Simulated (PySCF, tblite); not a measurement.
# Ge₂H₆S: bond homolysis

Wanted: bond homolysis for Ge₂H₆S (`[GeH3][S][GeH3]`).

Computed with tblite 0.8.0 and PySCF 2.14.0 and routines of our own; the level stands in each step. Atoms count from 0.

## (1) The system as given

9 atoms, charge 0, multiplicity 1; geometry from: start built from the parent or by distance geometry.

## (2) Geometry optimisation with GFN2-xTB

Job settings and geometry (Å):

```
{"job": {"kind": "relax", "xc": "GFN2-xTB", "basis": "xTB"}, "charge": 0, "multiplicity": 1}
Ge     1.774200    -0.179100     0.077700
S      0.090500     0.644000    -1.204700
Ge    -1.738000     0.189700    -0.052000
H      2.453700    -1.222200    -0.799200
H      2.730100     0.992500     0.327700
H      1.185900    -0.760000     1.408900
H     -1.457700    -0.739700     1.121700
H     -2.744500    -0.429100    -1.051000
H     -2.267000     1.515900     0.547900
```

Command:

```console
> OMP_NUM_THREADS=1 python redox_run.py task.json out
```

The driver reads the jobs from task.json and runs them one after another.

The program printed:

```text
step      E/eV     max force
  0    -277.22185    0.746
  1    -277.25258    0.642
  2    -277.31190    0.489
  3    -277.31886    0.297
  4    -277.32678    0.116
  5    -277.32833    0.128
  6    -277.33057    0.130
  7    -277.33262    0.098
  8    -277.33379    0.047
  9    -277.33410    0.038
 10    -277.33420    0.034
 11    -277.33431    0.036
 12    -277.33450    0.050
 13    -277.33474    0.069
 14    -277.33497    0.056
 15    -277.33510    0.025
 16    -277.33516    0.024
 17    -277.33524    0.032
 18    -277.33539    0.057
 19    -277.33560    0.070
 20    -277.33582    0.053
 21    -277.33594    0.024
 22    -277.33599    0.019
 23    -277.33604    0.023
 24    -277.33614    0.035
 25    -277.33628    0.043
 26    -277.33646    0.045
 27    -277.33662    0.033
 28    -277.33673    0.035
 29    -277.33682    0.029
 30    -277.33688    0.017
 31    -277.33692    0.017
 32    -277.33695    0.020
 33    -277.33700    0.025
 34    -277.33711    0.037
 35    -277.33737    0.054
 36    -277.33792    0.080
 37    -277.33883    0.119
 38    -277.33968    0.136
 39    -277.34075    0.107
 40    -277.34204    0.167
 41    -277.34474    0.266
 42    -277.34392    0.368
 43    -277.35179    0.237
 44    -277.35526    0.142
 45    -277.35791    0.116
 46    -277.35856    0.099
 47    -277.36011    0.093
 48    -277.36498    0.150
 49    -277.36953    0.238
 50    -277.37226    0.181
 51    -277.37479    0.091
 52    -277.37559    0.064
 53    -277.37607    0.062
 54    -277.37658    0.061
 55    -277.37803    0.085
 56    -277.37864    0.091
 57    -277.37949    0.067
 58    -277.37988    0.044
 59    -277.38006    0.031
 60    -277.38016    0.032
 61    -277.38027    0.034
 62    -277.38042    0.034
 63    -277.38058    0.041
 64    -277.38076    0.041
 65    -277.38094    0.028
 66    -277.38110    0.022
 67    -277.38119    0.022
 68    -277.38125    0.028
 69    -277.38132    0.027
 70    -277.38144    0.030
 71    -277.38163    0.030
 72    -277.38185    0.045
 73    -277.38210    0.056
 74    -277.38241    0.062
 75    -277.38276    0.050
 76    -277.38312    0.050
 77    -277.38352    0.056
 78    -277.38415    0.071
 79    -277.38529    0.108
 80    -277.38720    0.143
 81    -277.38972    0.133
 82    -277.39184    0.104
 83    -277.38988    0.211
 84    -277.39339    0.071
 85    -277.39331    0.081
 86    -277.39400    0.039
 87    -277.39422    0.027
 88    -277.39438    0.024
 89    -277.39447    0.023
 90    -277.39463    0.020
 91    -277.39486    0.020
 92    -277.39508    0.015
 93    -277.39521    0.023
 94    -277.39532    0.028
 95    -277.39541    0.026
 96    -277.39545    0.015
 97    -277.39548    0.010
 98    -277.39549    0.008
```

The steps of the relaxation: (not every step is listed)

```
step  energy from step 0 (eV)  largest force (eV/Å)
   0                   0.0000                0.7459
   1                  -0.0307                0.6419
   2                  -0.0900                0.4887
   3                  -0.0970                0.2975
   4                  -0.1049                0.1164
   5                  -0.1065                0.1279
   6                  -0.1087                0.1304
   7                  -0.1108                0.0983
   8                  -0.1119                0.0468
  16                  -0.1133                0.0242
  24                  -0.1143                0.0348
  32                  -0.1151                0.0199
  40                  -0.1202                0.1668
  48                  -0.1431                0.1501
  56                  -0.1568                0.0908
  64                  -0.1589                0.0411
  72                  -0.1600                0.0447
  80                  -0.1653                0.1429
  88                  -0.1725                0.0239
  93                  -0.1734                0.0229
  94                  -0.1735                0.0285
  95                  -0.1736                0.0262
  96                  -0.1736                0.0154
  97                  -0.1736                0.0104
  98                  -0.1736                0.0077
```

Close pairs (by a distance rule), those that changed most:

```
  bond  before (Å)  after (Å)  change (Å)
Ge0–S1       2.271      2.205      -0.065
Ge0–H5       1.567      1.504      -0.063
Ge2–H7       1.547      1.496      -0.052
Ge2–H8       1.549      1.504      -0.045
Ge0–H4       1.533      1.503      -0.029
Ge0–H3       1.523      1.496      -0.027
Ge2–H6       1.523      1.504      -0.019
S1–Ge2       2.209      2.206      -0.003
```

The final coordinates are the input of the step that follows.

## (3) Harmonic vibrations with GFN2-xTB

Job settings and geometry (Å):

```
{"job": {"kind": "ir", "xc": "GFN2-xTB", "basis": "xTB"}, "charge": 0, "multiplicity": 1}
Ge     1.661871    -0.222482     0.062283
S      0.011345    -0.409570    -1.388454
Ge    -1.653722     0.198027    -0.075725
H      2.905726    -0.613182    -0.671371
H      1.790342     1.185245     0.573974
H      1.455522    -1.128337     1.244523
H     -1.785774    -0.718400     1.109249
H     -2.889004     0.121052    -0.915420
H     -1.469182     1.599633     0.437822
```

The program printed:

```text
mode    cm-1     km/mol
  1      81.3      0.01
  2      81.8      0.01
  3      85.5      0.00
  4     372.0      5.48
  5     387.8     45.44
  6     483.2      0.06
  7     495.9    106.49
  8     496.9    103.70
  9     539.0     72.84
 10     740.0    766.76
 11     764.3    294.49
 12     813.5      1.20
 13     819.5    242.75
 14     833.0     59.77
 15     844.9    244.05
 16    1914.2     62.46
 17    1917.7    126.97
 18    1980.9      6.81
 19    1998.5    848.17
 20    2043.3    367.73
 21    2056.2    411.57
ZPE 118.127  H(298)-E 139.397  G(298)-E 34.560 kJ/mol  S 351.62 J/(mol K)
```

Which atoms move in the most intense modes:

```
cm⁻¹  km/mol                               atoms
 740   766.8  H5 17 %, H4 16 %, H3 16 %, H8 16 %
 764   294.5  H7 22 %, H3 22 %, H8 14 %, H6 14 %
 820   242.8  H7 32 %, H3 24 %, H8 13 %, H6 11 %
 845   244.1  H4 24 %, H5 23 %, H6 23 %, H8 22 %
1918   127.0           H5 37 %, H4 35 %, H3 14 %
1998   848.2  H4 29 %, H5 28 %, H6 21 %, H8 20 %
2043   367.7                    H3 49 %, H7 37 %
2056   411.6                    H7 48 %, H3 34 %
```

## (4) Geometry optimisation at PBE0-D3(BJ)/def2-SVP

The job, as its differences from that of step 3:

```diff
@@ -1,2 +1,2 @@
-{"job": {"kind": "ir", "xc": "GFN2-xTB", "basis": "xTB"}, "charge": 0, "multiplicity": 1}
+{"job": {"xc": "PBE0", "basis": "def2-SVP", "d3": "d3bj", "grid": 1, "kind": "geom"}, "charge": 0, "multiplicity": 1}
 Ge     1.661871    -0.222482     0.062283
```

The program printed:

```text
step   0  E = -4554.51956659  max force = 0.013336
step   1  E = -4554.52267411  max force = 0.004432
step   2  E = -4554.52305497  max force = 0.000346
step   3  E = -4554.52305514  max force = 0.000116
optimisation converged
```

It took 17 s on 1 thread of Intel Xeon Platinum 8488C, shared host.

Along the way:

```
step  energy from step 0 (eV)  largest force component (eV/Å)
   0                   0.0000                          0.6858
   1                  -0.0846                          0.2279
   2                  -0.0949                          0.0178
   3                  -0.0949                          0.0060
```

Close pairs (by a distance rule), those that changed most:

```
  bond  before (Å)  after (Å)  change (Å)
Ge2–H7       1.496      1.535      +0.039
Ge0–H3       1.496      1.535      +0.039
Ge0–H4       1.503      1.540      +0.036
Ge0–H5       1.504      1.540      +0.036
Ge2–H6       1.504      1.540      +0.036
Ge2–H8       1.504      1.540      +0.036
S1–Ge2       2.206      2.231      +0.025
Ge0–S1       2.205      2.231      +0.025
```

The end geometry stands in the next job.

```
                         at the end point                value
rotational constants (GHz, main isotopes)  7.446, 1.103, 0.985
                        dipole moment (D)                 1.40
```

## (5) Harmonic vibrations (Ge₂H₆S): PBE0-D3(BJ)/def2-SVP

Job settings and geometry (Å):

```
{"job": {"xc": "PBE0", "basis": "def2-SVP", "d3": "d3bj", "grid": 2, "kind": "hessian"}, "charge": 0, "multiplicity": 1}
Ge     1.680254    -0.224164     0.073759
S      0.021166    -0.362589    -1.410977
Ge    -1.673093     0.205609    -0.075365
H      2.950261    -0.628140    -0.687678
H      1.796298     1.217658     0.601569
H      1.420458    -1.182444     1.250895
H     -1.759120    -0.769228     1.113670
H     -2.934598     0.114558    -0.945002
H     -1.474003     1.639591     0.448928
```

The program printed:

```text
coarse grid: 35984 points
cycle   1  E = -4554.4801889729  dE = -1.244e+00  |g| = 5.363e-01  |ddm| = 2.834e+00
cycle   2  E = -4554.4531330980  dE =  2.706e-02  |g| = 6.479e-01  |ddm| = 1.041e+00
cycle   3  E = -4554.5225899379  dE = -6.946e-02  |g| = 3.544e-02  |ddm| = 6.487e-01
cycle   4  E = -4554.5229829172  dE = -3.930e-04  |g| = 1.486e-02  |ddm| = 7.527e-02
cycle   5  E = -4554.5230546098  dE = -7.169e-05  |g| = 1.186e-03  |ddm| = 2.383e-02
cycle   6  E = -4554.5230550960  dE = -4.862e-07  |g| = 3.252e-04  |ddm| = 2.088e-03
final grid: 70056 points
cycle   7  E = -4554.5230442458  dE = -3.130e-08  |g| = 2.797e-04  |ddm| = 1.152e-03
cycle   8  E = -4554.5230442468  dE = -9.077e-10  |g| = 2.911e-04  |ddm| = 6.989e-04
cycle   9  E = -4554.5230442741  dE = -2.738e-08  |g| = 4.527e-05  |ddm| = 3.669e-04
cycle  10  E = -4554.5230442746  dE = -4.238e-10  |g| = 2.082e-06  |ddm| = 4.819e-05
cycle  11  E = -4554.5230442746  dE =  7.276e-12  |g| = 1.320e-06  |ddm| = 5.783e-06
converged SCF energy = -4554.5230442746

mode    cm-1
  1      58.8
  2      74.7
  3      92.0
  4     381.5
  5     415.7
  6     547.7
  7     569.1
  8     580.1
  9     607.3
 10     821.5
 11     853.4
 12     866.6
 13     868.6
 14     882.6
 15     892.2
 16    2149.7
 17    2151.5
 18    2155.8
 19    2156.8
 20    2182.1
 21    2184.3
ZPE 128.550  H(298)-E 149.081  G(298)-E 43.493 kJ/mol  S 354.14 J/(mol K)
```

It took 2.3 min on 1 thread of Intel Xeon Platinum 8488C, shared host; peak memory 1.6 GiB.

Zero-point energy 128.55 kJ/mol (xTB gave 118.13).

## (6) Single point (Ge₂H₆S): M06-2X/def2-TZVP

Geometry: PBE0-D3(BJ)/def2-SVP.

The job, as its differences from that of step 5:

```diff
@@ -1,2 +1,2 @@
-{"job": {"xc": "PBE0", "basis": "def2-SVP", "d3": "d3bj", "grid": 2, "kind": "hessian"}, "charge": 0, "multiplicity": 1}
+{"job": {"kind": "sp", "xc": "M06-2X", "basis": "def2-TZVP", "grid": 3}, "charge": 0, "multiplicity": 1}
 Ge     1.680254    -0.224164     0.073759
```

The program printed:

```text
coarse grid: 35984 points
cycle   1  E = -4555.7699944699  dE = -1.257e+00  |g| = 6.234e-01  |ddm| = 2.251e+00
cycle   2  E = -4555.7747662350  dE = -4.772e-03  |g| = 6.533e-01  |ddm| = 6.594e-01
cycle   3  E = -4555.8216300603  dE = -4.686e-02  |g| = 2.491e-02  |ddm| = 3.395e-01
cycle   4  E = -4555.8217863435  dE = -1.563e-04  |g| = 1.147e-02  |ddm| = 3.480e-02
cycle   5  E = -4555.8218106436  dE = -2.430e-05  |g| = 4.189e-03  |ddm| = 1.379e-02
cycle   6  E = -4555.8218161096  dE = -5.466e-06  |g| = 5.592e-04  |ddm| = 5.078e-03
final grid: 119008 points
cycle   7  E = -4555.8218325657  dE = -6.954e-06  |g| = 2.536e-03  |ddm| = 1.200e-02
cycle   8  E = -4555.8218328000  dE = -2.344e-07  |g| = 1.982e-03  |ddm| = 3.895e-03
cycle   9  E = -4555.8218336356  dE = -8.356e-07  |g| = 1.929e-04  |ddm| = 1.948e-03
cycle  10  E = -4555.8218336478  dE = -1.224e-08  |g| = 7.535e-05  |ddm| = 2.623e-04
cycle  11  E = -4555.8218336488  dE = -9.804e-10  |g| = 2.172e-05  |ddm| = 6.571e-05
converged SCF energy = -4555.8218336488
```

Wall time 12 s (1 thread of Intel Xeon Platinum 8488C, shared host); peak memory 0.87 GiB.

## (7) Optimising the geometry with GFN2-xTB

This step treats GeH3 radical, labelled `[GeH3]` (the label fixes atoms and charge, not where charge and spin sit).

Job settings and geometry (Å):

```
{"job": {"kind": "relax", "xc": "GFN2-xTB", "basis": "xTB"}, "charge": 0, "multiplicity": 2}
Ge     1.696500    -0.230300     0.068500
H      2.939500    -0.619500    -0.710700
H      1.813700     1.210000     0.604800
H      1.418000    -1.167800     1.230300
```

The program printed:

```text
step      E/eV     max force
  0     -92.09839    1.316
  1     -92.12995    1.118
  2     -92.22062    0.414
  3     -92.22547    0.364
  4     -92.24022    0.248
  5     -92.24154    0.183
  6     -92.24343    0.019
  7     -92.24345    0.016
  8     -92.24347    0.015
  9     -92.24350    0.017
 10     -92.24353    0.017
 11     -92.24355    0.009
```

Step by step:

```
step  energy from step 0 (eV)  largest force (eV/Å)
   0                   0.0000                1.3161
   1                  -0.0316                1.1184
   2                  -0.1222                0.4136
   3                  -0.1271                0.3644
   4                  -0.1418                0.2484
   5                  -0.1432                0.1831
   6                  -0.1450                0.0194
   7                  -0.1451                0.0161
   8                  -0.1451                0.0154
   9                  -0.1451                0.0166
  10                  -0.1451                0.0168
  11                  -0.1452                0.0090
```

Distances of close pairs at the start and the end, largest changes first:

```
  bond  before (Å)  after (Å)  change (Å)
Ge0–H1       1.518      1.540      +0.023
Ge0–H3       1.519      1.540      +0.022
Ge0–H2       1.541      1.541      -0.001
```

The next job starts from the end point, and lists it.

## (8) Vibrational analysis with GFN2-xTB

Job settings and geometry (Å):

```
{"job": {"kind": "ir", "xc": "GFN2-xTB", "basis": "xTB"}, "charge": 0, "multiplicity": 2}
Ge     1.575646    -0.220210    -0.014757
H      2.937417    -0.603228    -0.624509
H      1.865404     1.156077     0.614340
H      1.489272    -1.140183     1.217763
```

The program printed:

```text
mode    cm-1     km/mol
  1     812.4    190.05
  2     812.8    189.95
  3     815.0    276.57
  4    1584.0    106.08
  5    1788.7    776.34
  6    1789.9    776.38
ZPE 45.475  H(298)-E 55.995  G(298)-E -12.574 kJ/mol  S 229.98 J/(mol K)
```

Which atoms move in the most intense modes:

```
cm⁻¹  km/mol                      atoms
 812   190.1  H1 48 %, H3 40 %, H2 10 %
 813   189.9  H2 55 %, H3 26 %, H1 18 %
 815   276.6  H2 33 %, H3 32 %, H1 32 %
1584   106.1  H2 34 %, H1 33 %, H3 33 %
1789   776.3  H2 65 %, H3 17 %, H1 16 %
1790   776.4           H1 50 %, H3 49 %
```

## (9) Geometry optimisation at PBE0-D3(BJ)/def2-SVP

This step treats GeH3 radical, labelled `[GeH3]` (the label fixes atoms and charge, not where charge and spin sit).

Job settings and geometry (Å):

```
{"job": {"xc": "PBE0", "basis": "def2-SVP", "d3": "d3bj", "grid": 1, "kind": "geom"}, "charge": 0, "multiplicity": 2}
Ge     1.575646    -0.220210    -0.014757
H      2.937417    -0.603228    -0.624509
H      1.865404     1.156077     0.614340
H      1.489272    -1.140183     1.217763
```

The program printed:

```text
step   0  E = -2078.21327534  max force = 0.015076
step   1  E = -2078.21833725  max force = 0.003702
step   2  E = -2078.21841807  max force = 0.002068
step   3  E = -2078.21847071  max force = 0.000118
step   4  E = -2078.21847189  max force = 0.000737
step   5  E = -2078.21847382  max force = 0.000449
optimisation converged
```

Run time: 3.9 s. Hardware: 1 thread of Intel Xeon Platinum 8488C, shared host.

Relaxation path:

```
step  energy from step 0 (eV)  largest force component (eV/Å)
   0                   0.0000                          0.7752
   1                  -0.1377                          0.1904
   2                  -0.1399                          0.1063
   3                  -0.1414                          0.0061
   4                  -0.1414                          0.0379
   5                  -0.1415                          0.0231
```

Close pairs (by a distance rule), those that changed most:

```
  bond  before (Å)  after (Å)  change (Å)
Ge0–H2       1.541      1.542      +0.002
Ge0–H1       1.540      1.542      +0.001
Ge0–H3       1.540      1.541      +0.001
```

The next job starts from the end point, and lists it.

```
                         at the end point                 value
  point group (found at 0.08 Å tolerance)                   C3v
rotational constants (GHz, main isotopes)  129.6, 129.3, 77.599
                        dipole moment (D)                  0.01
                                     ⟨S²⟩                 0.752
```

(Part 1 of 3 ends here.)
